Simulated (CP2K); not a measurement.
# GeH2I (SMILES [GeH2][I]) at IPEA1-xTB

Aim: the vertical ionisation energy of GeH2I at IPEA1-xTB, from 2 runs. 

The results are computed with CP2K 2026.2.

4 further runs of the same task are left out: 4 that didn't finish.

### 1 The system as given

The species is GeH2I (4 atoms), meant as a doublet with charge 0. SMILES: `[GeH2][I]`. The coordinates come from a PBE0-D4/def2-TZVP relaxation.

Bond lengths: Ge1–I2 2.509 Å, Ge1–H3 1.546 Å, Ge1–H4 1.546 Å. Angles: I2–Ge1–H3 107.7°, I2–Ge1–H4 107.7°, H3–Ge1–H4 111.0°.

### 2 Energy and forces at IPEA1-xTB

File molecule.xyz:

```xyz
4

Ge    -0.030800    -0.331300    -0.438800
I      1.489500    -0.164100     1.550100
H     -1.466600    -0.566900     0.084900
H      0.063500     1.001900    -1.216500
```

File molecule.inp:

```
&global
   project_name molecule
   run_type ENERGY_FORCE
   print_level MEDIUM
&end

&force_eval
   method QS
   &dft
      charge 0
      multiplicity 2
      unrestricted_kohn_sham T
      &qs
         method XTB
         eps_default 1.0E-10
         &xtb
            gfn_type TBLITE
            &tblite
               method IPEA1
            &end
            check_atomic_charges F
         &end
      &end
      &poisson
         periodic NONE
         poisson_solver ANALYTIC
      &end
      &scf
         scf_guess ATOMIC
         eps_scf 1.0E-07
         max_scf 150
         added_mos 2
         &diagonalization
            algorithm STANDARD
         &end
         &mixing
            method DIRECT_P_MIXING
            alpha 0.4
         &end
         &smear ON
            method FERMI_DIRAC
            electronic_temperature [K] 300
         &end
      &end
      &print
         &moments
            periodic F
            reference COM
            max_moment 1
         &end
         &mo ON
            energies T
            occupation_numbers T
            ndigits 6
            &each
               qs_scf 0
            &end
            add_last NUMERIC
         &end
         &hirshfeld OFF
         &end
      &end
   &end
   &subsys
      &cell
         abc [angstrom] 13 11.6 12.8
         periodic NONE
      &end
      &topology
         coord_file_name molecule.xyz
         coord_file_format XYZ
         &center_coordinates
         &end
      &end
   &end
   &print
      &forces ON
      &end
   &end
&end
```

Started as:

```bash
$ OMP_NUM_THREADS=1 cp2k.psmp -i molecule.inp > molecule.out 2>&1
```

The program printed:

```text
CP2K| version string:                                       CP2K version 2026.2
[...]
 GLOBAL| Method name                                                        CP2K
[...]
 GLOBAL| Run type                                                   ENERGY_FORCE
[...]
                             - Atoms:                                          4
[...]
                             - Spherical basis functions:                     22
[...]
 Number of electrons:                                                          7
[...]
  *** SCF run converged in    17 steps ***
[...]
  Fermi energy:                                                -0.40154209095638
[...]
 TB_DIPOLE| Moment [Debye]          0.88298392       0.32604480       1.43108678
 TB_DIPOLE| Derivative [a.u.]       0.00000000       0.00000000       0.00000000
[...]
 ENERGY| Total FORCE_EVAL ( QS ) energy [hartree]             -7.334719993438079
 FORCES| Atomic forces [hartree/bohr]
 FORCES|   Atom     x               y               z               |f|
 FORCES|      1 -3.70020708E-03  8.84018052E-03  6.33255622E-03   1.14865831E-02
 FORCES|      2 -9.26715211E-03 -1.70464339E-04 -1.10990759E-02   1.44602438E-02
 FORCES|      3  1.89574837E-02  8.44727390E-03 -8.22139564E-03   2.23233951E-02
 FORCES|      4 -5.99012450E-03 -1.71169901E-02  1.29879153E-02   2.23060280E-02
 FORCES| Sum     2.94902991E-17  5.20417043E-17  7.28583860E-17
 FORCES| Total atomic force                                       9.42674978E-17
[...]
```

Run time: 0.99 s. Hardware: 1 thread of Intel Xeon Platinum 8488C (Sapphire Rapids), shared host; peak memory 0.19 GiB.

### 3 The singlet cation at the same level

molecule.xyz is that of step 2.

File qs.inp:

```
&GLOBAL
    PROJECT qs
    RUN_TYPE ENERGY_FORCE
    PRINT_LEVEL MEDIUM
&END GLOBAL
&FORCE_EVAL
    METHOD QS
    &DFT
        CHARGE 1
        MULTIPLICITY 1
        &QS
            METHOD XTB
            EPS_DEFAULT 1.0E-10
            &XTB
                GFN_TYPE TBLITE
                &TBLITE
                    METHOD IPEA1
                &END TBLITE
                CHECK_ATOMIC_CHARGES F
            &END XTB
        &END QS
        &POISSON
            PERIODIC NONE
            POISSON_SOLVER ANALYTIC
        &END POISSON
        &SCF
            SCF_GUESS ATOMIC
            EPS_SCF 1.0E-07
            MAX_SCF 150
            ADDED_MOS 2
            &DIAGONALIZATION
                ALGORITHM STANDARD
            &END DIAGONALIZATION
            &MIXING
                METHOD DIRECT_P_MIXING
                ALPHA 0.4
            &END MIXING
            &SMEAR ON
                METHOD FERMI_DIRAC
                ELECTRONIC_TEMPERATURE [K] 300
            &END SMEAR
        &END SCF
        &PRINT
            &MOMENTS
                PERIODIC F
                REFERENCE COM
                MAX_MOMENT 1
            &END MOMENTS
            &MO ON
                ENERGIES T
                OCCUPATION_NUMBERS T
                NDIGITS 6
                &EACH
                    QS_SCF 0
                &END EACH
                ADD_LAST NUMERIC
            &END MO
            &HIRSHFELD OFF
            &END HIRSHFELD
        &END PRINT
    &END DFT
    &SUBSYS
        &CELL
            ABC [angstrom] 13 11.6 12.8
            PERIODIC NONE
        &END CELL
        &TOPOLOGY
            COORD_FILE_NAME molecule.xyz
            COORD_FILE_FORMAT XYZ
            &CENTER_COORDINATES
            &END CENTER_COORDINATES
        &END TOPOLOGY
    &END SUBSYS
    &PRINT
        &FORCES ON
        &END FORCES
    &END PRINT
&END FORCE_EVAL
```

Started as:

```bash
$ OMP_NUM_THREADS=1 cp2k.psmp -i qs.inp -o qs.out
```

The program printed:

```text
CP2K| version string:                                       CP2K version 2026.2
[...]
 GLOBAL| Method name                                                        CP2K
[...]
 GLOBAL| Run type                                                   ENERGY_FORCE
[...]
                             - Atoms:                                          4
[...]
                             - Spherical basis functions:                     22
[...]
 Number of electrons:                                                         12
[...]
  *** SCF run converged in    15 steps ***
[...]
  Fermi energy:                                                -0.64787485354462
[...]
 TB_DIPOLE| Moment [Debye]         -2.89096853       0.84238607      -2.38327289
 TB_DIPOLE| Derivative [a.u.]       0.00000000       0.00000000       0.00000000
[...]
 ENERGY| Total FORCE_EVAL ( QS ) energy [hartree]             -6.824244293267554
 FORCES| Atomic forces [hartree/bohr]
 FORCES|   Atom     x               y               z               |f|
 FORCES|      1 -1.58372932E-02  5.30187171E-02  4.53176743E-02   7.15226944E-02
 FORCES|      2 -1.28066322E-02 -1.00382523E-02 -2.71551641E-02   3.16572152E-02
 FORCES|      3  2.33861881E-02 -1.22036294E-02 -1.67858403E-02   3.12667043E-02
 FORCES|      4  5.25773730E-03 -3.07768354E-02 -1.37666991E-03   3.12530418E-02
 FORCES| Sum    -3.98986399E-17  1.38777878E-17  2.34187669E-17
 FORCES| Total atomic force                                       4.83004463E-17
[...]
```

Wall time 0.99 s (1 thread of Intel Xeon Platinum 8488C (Sapphire Rapids), shared host); peak memory 0.19 GiB.

### 4 Summary of results

Level: IPEA1-xTB.

| quantity | value |
| --- | --- |
| doublet GeH2I: total energy | -7.33472 Eh |
| doublet GeH2I: dipole moment (from atomic charges alone) | 1.71 D |
| doublet GeH2I: HOMO energy (highest over α and β) | -11.15 eV |
| doublet GeH2I: LUMO energy (lowest over α and β) | -10.71 eV |
| doublet GeH2I: largest force on an atom | 1.148 eV/Å |
| singlet cation: total energy | -6.82424 Eh |
| singlet cation: HOMO energy | -19.08 eV |
| singlet cation: LUMO energy | -16.72 eV |
| singlet cation: HOMO–LUMO gap | 2.36 eV |
| singlet cation: largest force on an atom | 3.678 eV/Å |
| vertical ionisation energy (to the singlet cation) | 13.891 eV |

What this shows: The vertical ionisation energy comes to 13.89 eV (1340 kJ/mol). The largest force (doublet GeH2I) is 1.15 eV/Å: the shape isn't a stationary point for this species at this level. Only the singlet of the ionised species was computed; a triplet could lie lower. No empirical shift is applied, and without it xTB methods put this difference several eV too high. The dipole (doublet GeH2I) comes from point charges on the atoms alone, without atomic dipoles, so it is partial.
